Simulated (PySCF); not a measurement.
**How the numerical set-up moves the result for MoSe2 (triplet)**

Aim: see how much the energy and properties of MoSe2 (triplet) depend on the numerical set-up.

Computed with PySCF 2.14.0. Level: method and basis as typed in the scripts.

2 further runs of the same task are left out: 2 that didn't finish.

**1. The system as given**

MoSe2 (triplet): 3 atoms, charge 0, spin multiplicity 3.

Bond lengths: Mo1–Se2 2.241 Å, Mo1–Se3 2.241 Å. Angles: Se2–Mo1–Se3 114.2°.

**2. The run that the others are compared with**

Input file input.py:

```python
from pyscf import gto, dft

mol = gto.M(
    atom='Mo 0 0 -0.7549; Se 1.8817 0 0.4623; Se -1.8817 0 0.4623',
    basis='lanl2dz',
    ecp={'Mo': 'lanl2dz', 'Se': 'lanl2dz'},
    charge=0,
    spin=2,
    symmetry=True,
    verbose=3,
)
mf = dft.UKS(mol, xc='pbe0')
mf.kernel()
mf.dip_moment()
print('orbital energies (hartree):', [e[max(0, n-3):n+3].round(4) for e, n in zip(mf.mo_energy, mol.nelec)])
```

The run is started by

```sh
$ OMP_NUM_THREADS=1 python input.py
```

Its log is not repeated here.

Base result: E(SCF) = -85.967737 Eh, ⟨S²⟩ = 2.145, μ = 3.66 D.

No search for the lowest state was made; open d or f shells can end in a higher solution. The triplet is typed in the script; nothing here shows that it is the ground state.

**3. Integration grid 2**

Edit 1 changes integration grid: default → 2.

Edit input.py of step 2 so:

```diff
@@ -12,2 +12,3 @@
 mf = dft.UKS(mol, xc='pbe0')
+mf.grids.level = 2
 mf.kernel()
```

The run is started by

```sh
$ OMP_NUM_THREADS=1 python input.py
```

Output:

```text
converged SCF energy = -85.9677407178148  <S^2> = 2.145279  2S+1 = 3.0953378
Dipole moment(X, Y, Z, Debye): -0.00000, -0.00000, -3.66094
orbital energies (hartree): [array([-0.2703, -0.2543, -0.2366, -0.1514, -0.1306, -0.0996]), array([-0.3057, -0.2893, -0.265 , -0.1171, -0.1006, -0.099 ])]
```

It took 5.7 s on 1 thread of Arm Neoverse N1, shared host.

This run: E(SCF) = -85.967741 Eh (-0.0001 eV from the base), ⟨S²⟩ = 2.145, μ = 3.66 D.

**4. Cartesian functions on**

Edit 2 changes Cartesian functions: off → on.

Edit input.py of step 2 so:

```diff
@@ -9,2 +9,3 @@
     symmetry=True,
+    cart=True,
     verbose=3,
```

The run is started by

```sh
$ OMP_NUM_THREADS=1 python input.py
```

Output:

```text
converged SCF energy = -85.9706113073277  <S^2> = 2.1454021  2S+1 = 3.0954173
Dipole moment(X, Y, Z, Debye): -0.00000,  0.00000, -3.64488
orbital energies (hartree): [array([-0.2702, -0.2534, -0.2355, -0.1502, -0.1289, -0.0981]), array([-0.3043, -0.2883, -0.264 , -0.1159, -0.0993, -0.0971])]
```

Wall time 7.4 s (1 thread of Arm Neoverse N1, shared host).

Result: E(SCF) = -85.970611 Eh (-0.0782 eV from the base), ⟨S²⟩ = 2.145, μ = 3.64 D.

**5. Integration grid 4**

Edit 3 changes integration grid: default → 4.

Edit input.py of step 2 so:

```diff
@@ -12,2 +12,3 @@
 mf = dft.UKS(mol, xc='pbe0')
+mf.grids.level = 4
 mf.kernel()
```

The run is started by

```sh
$ OMP_NUM_THREADS=1 python input.py
```

Output:

```text
converged SCF energy = -85.9677362175935  <S^2> = 2.1452782  2S+1 = 3.0953373
Dipole moment(X, Y, Z, Debye): -0.00000, -0.00000, -3.66099
orbital energies (hartree): [array([-0.2703, -0.2543, -0.2366, -0.1514, -0.1306, -0.0996]), array([-0.3057, -0.2893, -0.265 , -0.1171, -0.1006, -0.099 ])]
```

Run time: 11 s. Hardware: 1 thread of Arm Neoverse N1, shared host.

Outcome: E(SCF) = -85.967736 Eh (no change), ⟨S²⟩ = 2.145, μ = 3.66 D.

**6. All runs together**

```
                   run  E(SCF) (hartree)  from base (eV)  SCF dipole (D)  functions
                  base        -85.967737               0            3.66         38
    integration grid 2        -85.967741         -0.0001            3.66         38
Cartesian functions on        -85.970611         -0.0782            3.64        n/a
    integration grid 4        -85.967736          0.0000            3.66         38
```

Wall time on 1 thread of Arm Neoverse N1, shared host, start-up included: base 8.3 s; integration grid 2 5.7 s; Cartesian functions on 7.4 s; integration grid 4 11 s.

In words: The SCF energy stays the same, to the digits that matter, with integration grid 4. The largest comparable shift of the SCF energy, -0.078 eV, comes with the run “Cartesian functions on”.
